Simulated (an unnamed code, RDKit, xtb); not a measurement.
# C2H9AlN2: which of the isomers drawn lies lowest?

Which of a sample of isomers of C2H9AlN2 is the most stable in the gas at 298.15 K, and what are its properties? The sample is small against all isomers, and the most stable one of this formula need not be in it.

The funnel: GFN2-xTB relaxations, single points with a density functional, relaxations at r2SCAN-D4/def2-SVP, harmonic vibrations (at GFN2-xTB), and a last energy at a higher level. All values are calculated.

2 further runs of the same task are left out: 2 set aside as unsound or not needed.

## Step 1: Possible bonding patterns

Isomers were taken from a list of plausible structures; this is a sample, not all of them. That gives 3 candidates.

```csv
label,SMILES,spin
c007,[CH3][AlH][CH](N)N,singlet
c227,[CH3][Al]([NH2])[CH2]N,singlet
c770,N[CH2][AlH][CH2]N,singlet
```

Candidates are built by distance geometry, with a force field where one applies, in up to four conformers (letters a to d).

## Step 2: Cheap relaxation of all starts

All 10 starts are relaxed the same way. One of them, c227a (taken from a list of positional isomers, embedded by distance geometry and UFF), in full:

Contents of start.xyz:

```xyz
14
c227a
C     -0.265521    -1.850801    -0.527273
C      0.890821    -0.917197     2.646330
Al     0.110929    -0.426630     0.819554
N     -0.212010     1.414624     0.418389
N      1.103957     0.305261     3.464340
H      0.710257    -2.286178    -0.762095
H     -0.978605    -2.519330    -0.085181
H     -0.640386    -1.384530    -1.423300
H     -0.635552     1.446239    -0.517970
H     -0.974802     1.738740     1.097735
H      0.212856    -1.616128     3.095798
H      1.847725    -1.395374     2.461591
H      1.551461    -0.007522     4.311214
H      0.137081     0.639663     3.708791
```

Launch:

```sh
$ xtb start.xyz --gfn 2 --opt
```

The program printed (excerpt; [...] marks lines left out):

```text
* xtb version 6.7.1
[...]
          :  # basis functions                  35          :
[...]
          :  # electrons                        30          :
[...]
          :  Hamiltonian                  GFN2-xTB          :
[...]
          :  net charge                          0          :
          :  unpaired electrons                  0          :
[...]
   *** convergence criteria satisfied after 13 iterations ***
[...]
   *** GEOMETRY OPTIMIZATION CONVERGED AFTER 45 ITERATIONS ***
[...]
   *** convergence criteria satisfied after 3 iterations ***
[...]
         ::                     SUMMARY                     ::
         :::::::::::::::::::::::::::::::::::::::::::::::::::::
         :: total energy             -15.746860953294 Eh    ::
         :: gradient norm              0.000374373942 Eh/a0 ::
         :: HOMO-LUMO gap              3.959961224234 eV    ::
         ::.................................................::
         :: SCC energy               -15.943672072089 Eh    ::
         :: -> isotropic ES            0.049455704556 Eh    ::
         :: -> anisotropic ES          0.007310369759 Eh    ::
         :: -> anisotropic XC          0.006810962884 Eh    ::
         :: -> dispersion             -0.006445427274 Eh    ::
         :: repulsion energy           0.196811118796 Eh    ::
         :: add. restraining           0.000000000000 Eh    ::
         :: total charge              -0.000000000000 e     ::
         :::::::::::::::::::::::::::::::::::::::::::::::::::::
[...]
        15        2.0000           -0.3395597              -9.2399 (HOMO)
        16                         -0.1940338              -5.2799 (LUMO)
[...]
     #   Z          covCN         q      C6AA      α(0)
     1   6 C        3.609    -0.211    25.314     7.267
     2   6 C        3.585    -0.089    22.934     6.947
     3  13 Al       2.595     0.266    96.567    20.092
     4   7 N        2.504    -0.409    30.681     8.226
     5   7 N        2.766    -0.313    28.055     7.867
     6   1 H        0.924     0.049     2.333     2.389
     7   1 H        0.924     0.041     2.435     2.440
     8   1 H        0.924     0.039     2.469     2.457
     9   1 H        0.861     0.160     1.336     1.811
    10   1 H        0.861     0.179     1.222     1.732
    11   1 H        0.923     0.006     2.953     2.687
    12   1 H        0.924     0.026     2.645     2.543
    13   1 H        0.860     0.126     1.575     1.966
    14   1 H        0.860     0.132     1.534     1.940
[...]
     #   Z sym  total        # sym  WBO       # sym  WBO       # sym  WBO
 ---------------------------------------------------------------------------
     1   6 C    3.920 --     3 Al   0.996     8 H    0.935     7 H    0.933
                             6 H    0.931
     2   6 C    3.889 --     5 N    0.997    12 H    0.941    11 H    0.935
                             3 Al   0.896
     3  13 Al   3.725 --     4 N    1.310     1 C    0.996     2 C    0.896
                             5 N    0.137
     4   7 N    3.244 --     3 Al   1.310     9 H    0.927    10 H    0.916
     5   7 N    3.091 --     2 C    0.997    13 H    0.968    14 H    0.964
                             3 Al   0.137
     6   1 H    0.998 --     1 C    0.931
     7   1 H    0.998 --     1 C    0.933
     8   1 H    0.998 --     1 C    0.935
     9   1 H    0.974 --     4 N    0.927
[...]
molecular dipole:
                 x           y           z       tot (Debye)
 q only:       -0.177       0.228      -0.011
   full:       -0.191      -0.010       0.284       0.871
molecular quadrupole (traceless):
[...]
          | TOTAL ENERGY              -15.746860953294 Eh   |
          | GRADIENT NORM               0.000374373942 Eh/α |
          | HOMO-LUMO GAP               3.959961224234 eV   |
           -------------------------------------------------
[...]
```

## Step 3: What the search left

10 of the 10 relaxations converged; 1 ended on a minimum already found. 9 distinct structures remain:

```csv
label,start,SMILES after,spin,energy (kcal/mol),note
c227a,drawn,[CH3][Al]([NH2])[CH2]N,singlet,0.0,
c227b,drawn,[CH3][Al]([NH2])[CH2]N,singlet,2.4,
c007c,drawn,[CH3][AlH]1[NH2][CH]1[NH2] ‡,singlet,9.7,bonds changed
c007d,drawn,[CH3][AlH]1[NH2][CH]1[NH2] ‡,singlet,9.8,bonds changed
c007b,drawn,[CH3][AlH]1[NH2][CH]1[NH2] ‡,singlet,10.8,bonds changed
c770a,drawn,[CH2]1[NH2][AlH]12[CH2][NH2]2 ‡,singlet,12.6,bonds changed
c770b,drawn,[CH2]1[NH2][AlH]12[CH2][NH2]2 ‡,singlet,12.9,bonds changed
c770d,drawn,[NH2][CH2][AlH]1[CH2][NH2]1 ‡,singlet,20.0,bonds changed
c770c,drawn,[NH2][CH2][AlH]1[CH2][NH2]1 ‡,singlet,21.8,bonds changed
```

‡ marks the bonded skeleton alone, with all bonds drawn single: no Lewis structure was assigned that passes a check against the bond lengths.

## Step 4: Screening with a density functional

A choice of the minima (the low ones first, few conformers of a pattern, up to a cap) and the lowest that fell apart get a single point at r2SCAN-D4/def2-SVP on the tight-binding geometry, and one at HF/STO-3G for comparison. The lowest singlets are also tried as triplets at the same geometry (label ending in t). Within 40 kcal/mol but not screened, among others: c007b. The first, c227a:

Contents of input.yaml:

```yaml
crystal:
  periodic: [false, false, false]
  atoms:
    - {symbol: C, position_ang: [-0.290646, -1.891901, -0.522077]}
    - {symbol: C, position_ang: [1.106461, -0.870023, 2.534876]}
    - {symbol: Al, position_ang: [0.110367, -0.479238, 0.826557]}
    - {symbol: N, position_ang: [-0.409482, 1.205424, 0.608124]}
    - {symbol: N, position_ang: [0.606110, 0.258073, 3.340903]}
    - {symbol: H, position_ang: [0.227961, -2.835169, -0.328059]}
    - {symbol: H, position_ang: [-1.357930, -2.121418, -0.580945]}
    - {symbol: H, position_ang: [0.005706, -1.561309, -1.520964]}
    - {symbol: H, position_ang: [-0.835413, 1.622806, -0.208907]}
    - {symbol: H, position_ang: [-0.247053, 1.931109, 1.295141]}
    - {symbol: H, position_ang: [0.984206, -1.844740, 3.039056]}
    - {symbol: H, position_ang: [2.189729, -0.728454, 2.424928]}
    - {symbol: H, position_ang: [1.130828, 0.365762, 4.206008]}
    - {symbol: H, position_ang: [-0.362632, 0.089914, 3.593280]}
basis:
  gaussian: {orbitals: def2-SVP}
scf: {lower_state_search: off}
hamiltonian: {xc: {name: r2SCAN}, dispersion: d4}
output: {orbitals: {seedname: orbitals}}
```

Launch:

```sh
$ dft run input.yaml --threads 2 --pin off --max-ram 5220MiB --events-out events.jsonl --progress --plain --runs-dir runs
```

The program printed (excerpt; [...] marks lines left out):

```text
Warning: RAYON_NUM_THREADS=2 ignored (pool sized by the plan → 2); use --threads N
Functional definition: r2SCAN
  name "r2SCAN"
[...]
1375 factors; their error is unknown
[...]
mean field -11788.73979999 eV, -433.2281969546 hartree, gradient 3.7e-6 eV, S^2 0.000000; 0 other end points of the search recorded, 0 dependent functions left out
reference -11788.73981224 eV, -433.2281974050 hartree; 24, 24 occupied and 95, 95 virtual orbitals, 1375 factors
Total energy: -11788.80450137 eV, -433.2305746868 hartree
Checks for a lower state left out: stability, starts, cluster_reference, orbital_swaps, neighbouring_geometries, increment
```

Run time: 1.2 s. Hardware: 2 threads of Intel Xeon 6975P-C (Granite Rapids), shared host.

Relative energies in kcal/mol, each column from its lowest structure that stays in one piece:

```csv
label,SMILES,spin,GFN2-xTB,HF/STO-3G,r2SCAN-D4/def2-SVP
c227a,[CH3][Al]([NH2])[CH2]N,singlet,0.0,0.0,0.0
c227b,[CH3][Al]([NH2])[CH2]N,singlet,2.4,11.4,10.4
c007c,[CH3][AlH]1[NH2][CH]1[NH2] ‡,singlet,9.7,26.8,24.9
c007d,[CH3][AlH]1[NH2][CH]1[NH2] ‡,singlet,9.8,27.0,25.4
c770b,[CH2]1[NH2][AlH]12[CH2][NH2]2 ‡,singlet,12.9,39.6,33.5
c770a,[CH2]1[NH2][AlH]12[CH2][NH2]2 ‡,singlet,12.6,40.3,34.1
c770c,[NH2][CH2][AlH]1[CH2][NH2]1 ‡,singlet,21.8,36.8,37.2
c770d,[NH2][CH2][AlH]1[CH2][NH2]1 ‡,singlet,20.0,40.7,38.2
c227at,[CH3][Al]([NH2])[CH2]N,triplet,–,–,105.0
c007ct,[CH3][AlH]1[NH2][CH]1[NH2] ‡,triplet,–,–,138.3
```

‡ marks the bonded skeleton alone, with all bonds drawn single: no Lewis structure was assigned that passes a check against the bond lengths.

Measured from c227a, GFN2-xTB misplaces c770a by 22 kcal/mol against r2SCAN-D4/def2-SVP, so minima dropped on its energies alone could hide the lowest isomer.

## Step 5: Third filter: density-functional geometries

3 candidates are relaxed at r2SCAN-D4/def2-SVP (chosen among the lowest in one piece, one conformer a pattern). The first, c227a:

Changes to input.yaml since step 4:

```diff
@@ -7,3 +7,3 @@
     - {symbol: N, position_ang: [-0.409482, 1.205424, 0.608124]}
-    - {symbol: N, position_ang: [0.606110, 0.258073, 3.340903]}
+    - {symbol: "N", position_ang: [0.606110, 0.258073, 3.340903]}
     - {symbol: H, position_ang: [0.227961, -2.835169, -0.328059]}
@@ -18,5 +18,10 @@
 basis:
-  gaussian: {orbitals: def2-SVP}
-scf: {lower_state_search: off}
-hamiltonian: {xc: {name: r2SCAN}, dispersion: d4}
-output: {orbitals: {seedname: orbitals}}
+  gaussian:
+    orbitals: def2-SVP
+hamiltonian:
+  xc: {name: r2SCAN}
+  dispersion: d4
+relax:
+  f_tol: 0.006
+scf:
+  lower_state_search: "off"
```

Launch:

```sh
$ dft run input.yaml --threads 2 --pin off --max-ram 5220MiB --events-out events.jsonl --progress --plain --runs-dir runs
```

The program printed (excerpt; [...] marks lines left out):

```text
Warning: RAYON_NUM_THREADS=2 ignored (pool sized by the plan → 2); use --threads N
[...]
[... 2 set-up lines as earlier in the session ...]
[...]
1375 factors; their error is unknown
[...]
mean field -11788.73979882 eV, -433.2281969117 hartree, gradient 4.6e-6 eV, S^2 0.000000; 0 other end points of the search recorded, 0 dependent functions left out
[...]
reference -11788.73981107 eV, -433.2281973621 hartree; 24, 24 occupied and 95, 95 virtual orbitals, 1375 factors
relax step   1: F+E_penalty+E_count = -11788.80448795 eV  Δ(F+E_penalty+E_count) = +0.000e0 eV  max|allowed force component| = 8.042e-1 eV/Å  Δτ_max = 0.0000 Å  (18 SCF iters, accepted)
[...]
relax step   8: F+E_penalty+E_count = -11788.95790756 eV  Δ(F+E_penalty+E_count) = -8.887e-4 eV  max|allowed force component| = 7.710e-2 eV/Å  Δτ_max = 0.0477 Å  (20 SCF iters, accepted)
[...]
Atom 5 at     0.735921    -2.354982    -0.867476 Å, force     0.000554     0.000292     0.000356 eV/Å
Atom 6 at    -0.865153    -2.692813    -0.209912 Å, force    -0.000305    -0.000739    -0.000437 eV/Å
Atom 7 at    -0.673872    -1.470624    -1.486332 Å, force    -0.000049     0.000183    -0.000374 eV/Å
Atom 8 at    -0.767164     1.634345    -0.254163 Å, force     0.000824     0.000219    -0.000454 eV/Å
Atom 9 at    -0.118406     1.878953     1.262840 Å, force    -0.003545    -0.001773    -0.000542 eV/Å
Atom 10 at     0.503958    -1.805113     3.071532 Å, force    -0.000082     0.000070    -0.000180 eV/Å
Atom 11 at     1.937279    -1.052591     2.398419 Å, force    -0.000378    -0.000050     0.000287 eV/Å
Atom 12 at     1.224012     0.217795     4.319700 Å, force    -0.000109    -0.000106     0.000066 eV/Å
Atom 13 at    -0.227242     0.515151     3.657877 Å, force     0.000729     0.000082    -0.000355 eV/Å
Dipole moment:    -0.113472    -0.004138     0.101829 e Å
Checks for a lower state left out: stability, starts, cluster_reference, orbital_swaps, neighbouring_geometries, increment
```

It took 38 s on 2 threads of Intel Xeon 6975P-C (Granite Rapids), shared host.

Energy change by step (eV): 0.0000, -0.1188, -0.1359, -0.1444, -0.1488, -0.1512, -0.1525, -0.1534, -0.1540, -0.1544, -0.1552, -0.1562, -0.1565, -0.1575, -0.1580, -0.1586, -0.1586, -0.1594, -0.1597, -0.1598, -0.1600, -0.1602, -0.1603, -0.1604, -0.1604, -0.1604, -0.1604, -0.1604, -0.1604.

After the run. Bond lengths: C1–Al3 1.958 Å, C2–Al3 1.977 Å, Al3–N4 1.776 Å, C2–N5 1.472 Å, C1–H6 1.105 Å, C1–H7 1.104 Å, C1–H8 1.103 Å, N4–H9 1.014 Å, N4–H10 1.018 Å, C2–H11 1.115 Å, C2–H12 1.110 Å, N5–H13 1.022 Å, N5–H14 1.020 Å. Some angles: C1–Al3–C2 124.9°, C1–Al3–N4 122.0°, C2–Al3–N4 113.1°, Al3–C2–N5 109.6°, Al3–C1–H6 111.4°, Al3–C1–H7 111.6°, Al3–C1–H8 113.1°, Al3–C2–H11 114.0°, Al3–C2–H12 105.1°, N5–C2–H11 115.3°.

## Step 6: Ranking at r2SCAN-D4/def2-SVP

```csv
label,spin,r2SCAN-D4/def2-SVP (kcal/mol),"r2SCAN-D4/def2-SVP, relaxed (kcal/mol)",time
c227a,singlet,0.0,0.0,38 s
c007c,singlet,24.9,21.8,28 s
c770b,singlet,33.5,32.6,15 s
```

c227a: Bond lengths: C1–Al3 1.958 Å, C2–Al3 1.977 Å, Al3–N4 1.776 Å, C2–N5 1.472 Å, C1–H6 1.105 Å, C1–H7 1.104 Å, C1–H8 1.103 Å, N4–H9 1.014 Å, N4–H10 1.018 Å, C2–H11 1.115 Å, C2–H12 1.110 Å, N5–H13 1.022 Å, N5–H14 1.020 Å. Some angles: C1–Al3–C2 124.9°, C1–Al3–N4 122.0°, C2–Al3–N4 113.1°, Al3–C2–N5 109.6°, Al3–C1–H6 111.4°, Al3–C1–H7 111.6°, Al3–C1–H8 113.1°, Al3–C2–H11 114.0°, Al3–C2–H12 105.1°, N5–C2–H11 115.3°.

c007c: Bond lengths: C1–Al3 1.964 Å, C2–Al3 1.980 Å, C2–N4 1.422 Å, C2–N5 1.564 Å, Al3–N5 1.999 Å, C1–H6 1.104 Å, C1–H7 1.104 Å, C1–H8 1.104 Å, Al3–H9 1.596 Å, C2–H10 1.105 Å, N4–H11 1.015 Å, N4–H12 1.018 Å, N5–H13 1.021 Å, N5–H14 1.023 Å. Some angles: C1–Al3–C2 119.4°, C1–Al3–N5 114.5°, C2–Al3–N5 46.3°, Al3–C2–N4 127.5°, Al3–C2–N5 67.5°, N4–C2–N5 111.1°, C2–N5–Al3 66.2°, C1–Al3–H9 123.1°, C2–Al3–H9 117.0°, N5–Al3–H9 109.4°.

c770b: Bond lengths: C1–Al3 1.959 Å, C2–Al3 1.959 Å, C1–N4 1.525 Å, C2–N5 1.525 Å, N4–H6 1.019 Å, N4–H7 1.020 Å, C1–H8 1.101 Å, C1–H9 1.100 Å, Al3–H10 1.591 Å, C2–H11 1.100 Å, C2–H12 1.101 Å, N5–H13 1.019 Å, N5–H14 1.020 Å. Some angles: C1–Al3–C2 120.3°, Al3–C1–N4 73.6°, Al3–C2–N5 73.6°, C1–Al3–H10 119.8°, C2–Al3–H10 119.8°, Al3–C1–H8 129.1°, Al3–C1–H9 117.4°, N4–C1–H8 112.0°, N4–C1–H9 109.0°, Al3–C2–H11 117.4°.

## Step 7: Vibrations and thermal terms

The lowest few in one piece go on as finalists. In this search the thermal terms come from GFN2-xTB at its own nearest minimum. The first, c227a:

Contents of start.xyz:

```xyz
14
c227a
C     -0.214186    -1.876623    -0.569923
C      0.860811    -0.864053     2.591584
Al     0.072253    -0.519237     0.811386
N     -0.361247     1.184717     0.559481
N      0.751249     0.345911     3.422910
H      0.735921    -2.354982    -0.867476
H     -0.865153    -2.692813    -0.209912
H     -0.673872    -1.470624    -1.486332
H     -0.767164     1.634345    -0.254163
H     -0.118406     1.878953     1.262840
H      0.503958    -1.805113     3.071532
H      1.937279    -1.052591     2.398419
H      1.224012     0.217795     4.319700
H     -0.227242     0.515151     3.657877
```

Launch:

```sh
$ xtb start.xyz --gfn 2 --ohess tight
```

The program printed (excerpt; [...] marks lines left out):

```text
* xtb version 6.7.1
[...]
          :  # basis functions                  35          :
[...]
          :  # electrons                        30          :
[...]
          :  Hamiltonian                  GFN2-xTB          :
[...]
          :  net charge                          0          :
          :  unpaired electrons                  0          :
[...]
   *** convergence criteria satisfied after 13 iterations ***
[...]
   *** GEOMETRY OPTIMIZATION CONVERGED AFTER 25 ITERATIONS ***
[...]
   *** convergence criteria satisfied after 3 iterations ***
[...]
         ::                     SUMMARY                     ::
         :::::::::::::::::::::::::::::::::::::::::::::::::::::
         :: total energy             -15.746488760391 Eh    ::
         :: gradient norm              0.000326364575 Eh/a0 ::
         :: HOMO-LUMO gap              3.946154062508 eV    ::
         ::.................................................::
         :: SCC energy               -15.943108773544 Eh    ::
         :: -> isotropic ES            0.049598083068 Eh    ::
         :: -> anisotropic ES          0.007429777297 Eh    ::
         :: -> anisotropic XC          0.006886102015 Eh    ::
         :: -> dispersion             -0.006442073072 Eh    ::
         :: repulsion energy           0.196620013153 Eh    ::
         :: add. restraining           0.000000000000 Eh    ::
         :: total charge              -0.000000000000 e     ::
         :::::::::::::::::::::::::::::::::::::::::::::::::::::
[...]
        15        2.0000           -0.3395327              -9.2392 (HOMO)
        16                         -0.1945143              -5.2930 (LUMO)
[...]
molecular dipole:
                 x           y           z       tot (Debye)
 q only:       -0.163       0.242      -0.022
   full:       -0.192       0.003       0.278       0.859
molecular quadrupole (traceless):
[...]
          | TOTAL ENERGY              -15.746488760390 Eh   |
          | TOTAL ENTHALPY            -15.627359638271 Eh   |
          | TOTAL FREE ENERGY         -15.670076827989 Eh   |
          | GRADIENT NORM               0.000326390952 Eh/α |
[...]
```

## Step 8: Thermal terms of the finalists

As xtb prints them, at 298.15 K, with its own treatment of low modes:

```csv
label,SMILES,spin,lowest mode (cm⁻¹),zero-point (kcal/mol),G − E (kcal/mol)
c227a,[CH3][Al]([NH2])[CH2]N,singlet,67i,68.5,47.9
c007c,[CH3][AlH]1[NH2][CH]1[NH2] ‡,singlet,72,68.0,47.5
c770b,[CH2]1[NH2][AlH]12[CH2][NH2]2 ‡,singlet,88,69.1,49.8
```

‡ marks the bonded skeleton alone, with all bonds drawn single: no Lewis structure was assigned that passes a check against the bond lengths.

c227a keeps an imaginary mode, so the thermal terms were not taken at a true minimum.

## Step 9: Energies at the top level

Single points at CCSD(T)/def2-SVP + MP2/def2-TZVPP - MP2/def2-SVP on the refined geometries decide the order.

c227a, CCSD(T)/def2-SVP:

Contents of input.yaml:

```yaml
crystal:
  periodic: [false, false, false]
  atoms:
    - {symbol: C, position_ang: [-0.214186, -1.876623, -0.569923]}
    - {symbol: C, position_ang: [0.860811, -0.864053, 2.591584]}
    - {symbol: Al, position_ang: [0.072253, -0.519237, 0.811386]}
    - {symbol: N, position_ang: [-0.361247, 1.184717, 0.559481]}
    - {symbol: "N", position_ang: [0.751249, 0.345911, 3.422910]}
    - {symbol: H, position_ang: [0.735921, -2.354982, -0.867476]}
    - {symbol: H, position_ang: [-0.865153, -2.692813, -0.209912]}
    - {symbol: H, position_ang: [-0.673872, -1.470624, -1.486332]}
    - {symbol: H, position_ang: [-0.767164, 1.634345, -0.254163]}
    - {symbol: H, position_ang: [-0.118406, 1.878953, 1.262840]}
    - {symbol: H, position_ang: [0.503958, -1.805113, 3.071532]}
    - {symbol: H, position_ang: [1.937279, -1.052591, 2.398419]}
    - {symbol: H, position_ang: [1.224012, 0.217795, 4.319700]}
    - {symbol: H, position_ang: [-0.227242, 0.515151, 3.657877]}
basis:
  gaussian:
    orbitals: def2-SVP
total_charge: 0
correlation:
  method: ccsd_t
  frozen_orbitals: {C: 1, Al: 5, "N": 1, H: 0}
```

Launch:

```sh
$ dft run input.yaml --threads 2 --pin off --max-ram 5220MiB --events-out events.jsonl --progress --plain --runs-dir runs
```

The program printed (excerpt; [...] marks lines left out):

```text
Warning: RAYON_NUM_THREADS=2 ignored (pool sized by the plan → 2); use --threads N
Functional definition: HF
  name "HF"
[...]
1208 factors; integrals over basis functions are off by at most 1.3e-3 eV
[...]
mean field -11744.58760170 eV, -431.6056335952 hartree, gradient 9.6e-7 eV, S^2 0.000000; 0 other end points of the search recorded, 0 dependent functions left out
9 core orbitals not correlated: weight in the atoms' cores, before any rotation towards them, 1.000 or more for the frozen orbitals, at most 0.000 for the correlated occupied ones
reference -11744.58760170 eV, -431.6056335952 hartree; 15, 15 occupied and 95, 95 virtual orbitals, 1208 factors
second order -19.01548653 eV of doubles, -0.00000000 eV of singles
cycle   1  -20.00829302 eV  change   -9.9e-1 eV  update   9.0e-2
[...]
cycle   9  -20.59086546 eV  change    5.7e-6 eV  update   1.5e-5
perturbative correction -0.55963035 eV, -0.0205660361 hartree
Total energy: -11765.73809752 eV, -432.3828999801 hartree
```

It took 5.7 s on 2 threads of Intel Xeon 6975P-C (Granite Rapids), shared host; peak memory 0.7 GiB.

[end of part 1 of 2]
